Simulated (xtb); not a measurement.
# C3H5BF (SMILES B/C(C)=[C]\F) at 4 levels

Aim: a comparison of 4 runs (GFN-FF, GFN2-xTB, GFN0-xTB, GFN1-xTB) of C3H5BF. 

The calculation is run with xtb 6.7.1 later snapshot.

8 further runs of the same task are left out: 2 that didn't finish, 6 set aside as unsound or not needed.

## Step 1: The molecule

C3H5BF: 10 atoms, total charge 0, spin state doublet. SMILES: `B/C(C)=[C]\F`. The shape is that of a GFN2-xTB optimisation.

Bond lengths: B1–C2 1.551 Å, C2–C3 1.508 Å, C2–C4 1.320 Å, C4–F5 1.320 Å, B1–H6 1.168 Å, B1–H7 1.166 Å, C3–H8 1.088 Å, C3–H9 1.088 Å, C3–H10 1.089 Å. Some angles: B1–C2–C3 119.9°, B1–C2–C4 120.3°, C3–C2–C4 119.9°, C2–C4–F5 130.6°, C2–B1–H6 118.1°, C2–B1–H7 120.1°, C2–C3–H8 109.9°, C2–C3–H9 111.3°, C2–C3–H10 109.8°, H6–B1–H7 121.8°.

## Step 2: Energy and forces at GFN-FF (run 1)

mol.coord reads:

```
$coord
     -2.007191500533      1.812908757660      0.336824784453  b
      0.099701950335     -0.015023322691     -0.565481645533  c
      1.536347339321     -1.574104067291      1.338115068848  c
      0.625612730819     -0.227277361009     -2.994535606127  c
     -0.356591319717      0.926419335337     -4.976102420410  f
     -2.471119264128      1.881789274902      2.493077881696  h
     -3.086584165658      3.059617773859     -1.124405941414  h
      0.229431648791     -2.735624229792      2.421343878005  h
      2.910858533329     -2.793808897169      0.417761754371  h
      2.519515150180     -0.334916161067      2.653383348848  h
$end
```

Started as:

```bash
$ xtb mol.coord --gff --uhf 1 --grad > xtb.out
```

The log of the run:

```text
* xtb version 6.7.1
[...]
         ::                     SUMMARY                     ::
         :::::::::::::::::::::::::::::::::::::::::::::::::::::
         :: total energy              -1.364941326190 Eh    ::
         :: gradient norm              0.072390544046 Eh/a0 ::
         ::.................................................::
         :: bond energy               -1.399017588032 Eh    ::
         :: angle energy               0.001907129305 Eh    ::
         :: torsion energy             0.000982429074 Eh    ::
         :: repulsion energy           0.065901009993 Eh    ::
         :: electrostat energy        -0.031201711889 Eh    ::
         :: dispersion energy         -0.003737722056 Eh    ::
         :: HB energy                  0.000000000000 Eh    ::
         :: XB energy                  0.000000000000 Eh    ::
         :: bonded atm energy          0.000225127415 Eh    ::
         :: external energy            0.000000000000 Eh    ::
         :: add. restraining           0.000000000000 Eh    ::
         :: total charge               0.000000000000 e     ::
[...]
molecular dipole:
                 x           y           z       tot (Debye)
 q only:       -0.085      -0.107       1.582       4.037
           -------------------------------------------------
          | TOTAL ENERGY               -1.364941326190 Eh   |
          | GRADIENT NORM               0.072390544046 Eh/α |
           -------------------------------------------------
########################################################################
[WARNING] Runtime exception occurred
-1- gfnff_setup: Could not read topology file.
########################################################################
[...]
```

Standard error:

```text
normal termination of xtb
```

It took 0.014 s on 1 thread of Arm Neoverse V1, shared host.

## Step 3: Energy and forces at GFN2-xTB (run 2)

mol.xyz reads:

```xyz
10

B     -1.06216     0.95935     0.17824
C      0.05276    -0.00795    -0.29924
C      0.81300    -0.83298     0.70810
C      0.33106    -0.12027    -1.58464
F     -0.18870     0.49024    -2.63324
H     -1.30766     0.99580     1.31928
H     -1.63335     1.61908    -0.59501
H      0.12141    -1.44763     1.28132
H      1.54036    -1.47842     0.22107
H      1.33327    -0.17723     1.40411
```

Started as:

```bash
$ xtb mol.xyz --json --uhf 1 --grad | tee out.txt
```

The log of the run:

```text
* xtb version 6.7.1
[...]
          :  # basis functions                  25          :
[...]
          :  # electrons                        27          :
[...]
          :  Hamiltonian                  GFN2-xTB          :
[...]
          :  net charge                          0          :
          :  unpaired electrons                  1          :
[...]
   *** convergence criteria satisfied after 12 iterations ***
[...]
         ::                     SUMMARY                     ::
         :::::::::::::::::::::::::::::::::::::::::::::::::::::
         :: total energy             -14.806326073781 Eh    ::
         :: gradient norm              0.000974808591 Eh/a0 ::
         :: HOMO-LUMO gap              1.418018455609 eV    ::
         ::.................................................::
         :: SCC energy               -14.977124124308 Eh    ::
         :: -> isotropic ES            0.024014909999 Eh    ::
         :: -> anisotropic ES          0.003712736804 Eh    ::
         :: -> anisotropic XC          0.001001477160 Eh    ::
         :: -> dispersion             -0.004658045442 Eh    ::
         :: repulsion energy           0.170798050527 Eh    ::
         :: add. restraining           0.000000000000 Eh    ::
         :: total charge              -0.000000000000 e     ::
         :::::::::::::::::::::::::::::::::::::::::::::::::::::
[...]
        14        1.0000           -0.3393468              -9.2341 (HOMO)
        15                         -0.2872356              -7.8161 (LUMO)
[...]
     #   Z          covCN         q      C6AA      α(0)
     1   5          2.789     0.242    17.690     7.031
     2   6          2.860    -0.062    29.538     8.908
     3   6          3.760    -0.110    22.654     6.785
     4   6          1.780     0.071    29.438     8.771
     5   9          0.785    -0.147    10.703     3.864
     6   1          0.940    -0.074     4.733     3.401
     7   1          0.940    -0.078     4.844     3.441
     8   1          0.925     0.054     2.269     2.355
     9   1          0.925     0.050     2.316     2.380
    10   1          0.925     0.054     2.273     2.358
[...]
molecular dipole:
                 x           y           z       tot (Debye)
 q only:        0.153      -0.223       0.687
   full:        0.155      -0.222       0.666       1.827
molecular quadrupole (traceless):
[...]
          | TOTAL ENERGY              -14.806326073781 Eh   |
          | GRADIENT NORM               0.000974808591 Eh/α |
          | HOMO-LUMO GAP               1.418018455609 eV   |
           -------------------------------------------------
[...]
```

Standard error:

```text
normal termination of xtb
```

Wall time 0.026 s (1 thread of Arm Neoverse V1, shared host).

## Step 4: Energy and gradient at GFN0-xTB (run 3)

.CHRG reads:

```
0
```

.UHF reads:

```
1
```

struc.xyz reads:

```xyz
10
start
B     -1.06216     0.95935     0.17824
C      0.05276    -0.00795    -0.29924
C      0.81300    -0.83298     0.70810
C      0.33106    -0.12027    -1.58464
F     -0.18870     0.49024    -2.63324
H     -1.30766     0.99580     1.31928
H     -1.63335     1.61908    -0.59501
H      0.12141    -1.44763     1.28132
H      1.54036    -1.47842     0.22107
H      1.33327    -0.17723     1.40411
```

Started as:

```bash
$ xtb struc.xyz --grad --gfn 0 --parallel 1 > xtb.out 2> xtb.err
```

The log of the run:

```text
* xtb version 6.7.1
[...]
          :  # basis functions                  30          :
[...]
          :  # electrons                        27          :
[...]
 Zeroth order Hamiltonian       ...        0 min,  0.000 sec ( 19.081%)
[...]
         ::                     SUMMARY                     ::
         :::::::::::::::::::::::::::::::::::::::::::::::::::::
         :: total energy             -14.205660996396 Eh    ::
         :: gradient norm              0.053749210583 Eh/a0 ::
         :: HOMO-LUMO gap              1.879855039674 eV    ::
         ::.................................................::
         :: H0 energy                -14.333221796977 Eh    ::
         :: repulsion energy           0.186717878996 Eh    ::
         :: electrostat energy        -0.031549072164 Eh    ::
         :: -> Gsolv                   0.000000000000 Eh    ::
         ::    -> Gsasa                0.000000000000 Eh    ::
         ::    -> Gshift               0.000000000000 Eh    ::
         :: dispersion energy         -0.002158306543 Eh    ::
         :: short-range corr.         -0.025449699708 Eh    ::
         :: add. restraining           0.000000000000 Eh    ::
         :: total charge               0.000000000000 e     ::
         :::::::::::::::::::::::::::::::::::::::::::::::::::::
[...]
        14        1.0000           -0.3517952              -9.5728 (HOMO)
        15                         -0.2827118              -7.6930 (LUMO)
[...]
     #   Z          covCN         q      C6AA      α(0)
     1   5          2.789    -0.127    40.551    10.381
     2   6          2.860     0.044    28.484     8.720
     3   6          3.760    -0.371    31.874     8.145
     4   6          1.780     0.056    30.320     8.890
     5   9          0.785    -0.213    11.424     3.893
     6   1          0.940     0.085     1.927     2.170
     7   1          0.940     0.111     1.683     2.028
     8   1          0.925     0.136     1.491     1.910
     9   1          0.925     0.143     1.440     1.876
    10   1          0.925     0.136     1.489     1.908
[...]
          | TOTAL ENERGY              -14.205660996396 Eh   |
          | GRADIENT NORM               0.053749210583 Eh/α |
          | HOMO-LUMO GAP               1.879855039674 eV   |
           -------------------------------------------------
[...]
```

Standard error:

```text
normal termination of xtb
```

It took 0.022 s on 1 thread of Arm Neoverse V1, shared host.

## Step 5: Energy and gradient at GFN1-xTB (run 4)

.CHRG is that of step 4.

.UHF is that of step 4.

input.xyz reads:

```xyz
10
C3H5BF
B     -1.06216000     0.95935000     0.17824000
C      0.05276000    -0.00795000    -0.29924000
C      0.81300000    -0.83298000     0.70810000
C      0.33106000    -0.12027000    -1.58464000
F     -0.18870000     0.49024000    -2.63324000
H     -1.30766000     0.99580000     1.31928000
H     -1.63335000     1.61908000    -0.59501000
H      0.12141000    -1.44763000     1.28132000
H      1.54036000    -1.47842000     0.22107000
H      1.33327000    -0.17723000     1.40411000
```

Started as:

```bash
$ xtb input.xyz --grad --gfn1 --json > input.out 2> xtb.err
```

The log of the run:

```text
* xtb version 6.7.1
[...]
          :  # basis functions                  30          :
[...]
          :  # electrons                        27          :
[...]
          :  Hamiltonian                  GFN1-xTB          :
[...]
          :  net charge                          0          :
          :  unpaired electrons                  1          :
[...]
   *** convergence criteria satisfied after 11 iterations ***
[...]
         ::                     SUMMARY                     ::
         :::::::::::::::::::::::::::::::::::::::::::::::::::::
         :: total energy             -15.429649885565 Eh    ::
         :: gradient norm              0.024562000915 Eh/a0 ::
         :: HOMO-LUMO gap              1.719443384222 eV    ::
         ::.................................................::
         :: SCC energy               -15.598167452642 Eh    ::
         :: -> electrostatic           0.010940214505 Eh    ::
         :: repulsion energy           0.171313748322 Eh    ::
         :: dispersion energy         -0.002796181246 Eh    ::
         :: halogen bond corr.         0.000000000000 Eh    ::
         :: add. restraining           0.000000000000 Eh    ::
         :: total charge              -0.000000000000 e     ::
         :::::::::::::::::::::::::::::::::::::::::::::::::::::
[...]
        14        1.0000           -0.3710659             -10.0972 (HOMO)
        15                         -0.3078775              -8.3778 (LUMO)
[...]
     #   Z sym  total        # sym  WBO       # sym  WBO       # sym  WBO
 ---------------------------------------------------------------------------
     1   5      3.207 --     2      1.031     7      0.974     6      0.956
                             4      0.198
     2   6      3.960 --     4      1.841     1      1.031     3      1.000
     3   6      3.996 --     2      1.000     9      0.986     8      0.979
                            10      0.978
     4   6      3.214 --     2      1.841     5      1.081     1      0.198
     5   9      1.219 --     4      1.081
     6   1      0.999 --     1      0.956
     7   1      0.999 --     1      0.974
     8   1      1.007 --     3      0.979
     9   1      1.010 --     3      0.986
    10   1      1.007 --     3      0.978
 ---------------------------------------------------------------------------
[...]
          | TOTAL ENERGY              -15.429649885565 Eh   |
          | GRADIENT NORM               0.024562000915 Eh/α |
          | HOMO-LUMO GAP               1.719443384222 eV   |
           -------------------------------------------------
[...]
```

Standard error:

```text
normal termination of xtb
```

Wall time 0.026 s (1 thread of Arm Neoverse V1, shared host).

## Step 6: Overview of the runs

```
run     level  energy (Eh)  dipole moment (D)  dispersion energy (kJ/mol)  largest force (eV/Å)  wall time
  1    GFN-FF    -1.364941               4.04                       -9.81                 2.279    0.014 s
  2  GFN2-xTB   -14.806326               1.83                      -12.23                 0.030    0.026 s
  3  GFN0-xTB   -14.205661               0.27                       -5.67                 1.785    0.022 s
  4  GFN1-xTB   -15.429650               1.42                       -7.34                 0.652    0.026 s
```

## Step 7: Results

```
                          quantity         value
               run 4: total energy  -15.42965 Eh
              run 4: dipole moment        1.42 D
run 4: HOMO energy (partly filled)     -10.10 eV
                run 4: LUMO energy      -8.38 eV
          run 4: dispersion energy  -7.34 kJ/mol
   run 4: largest force on an atom    0.652 eV/Å
```

**Reading.** The dipole moment (its size) runs from 0.27 D (GFN0-xTB) to 4.04 D (GFN-FF). Force-field and semi-empirical energies have zeros of their own, so their totals don't compare. All runs together took 0.088 s, the longest 0.026 s.
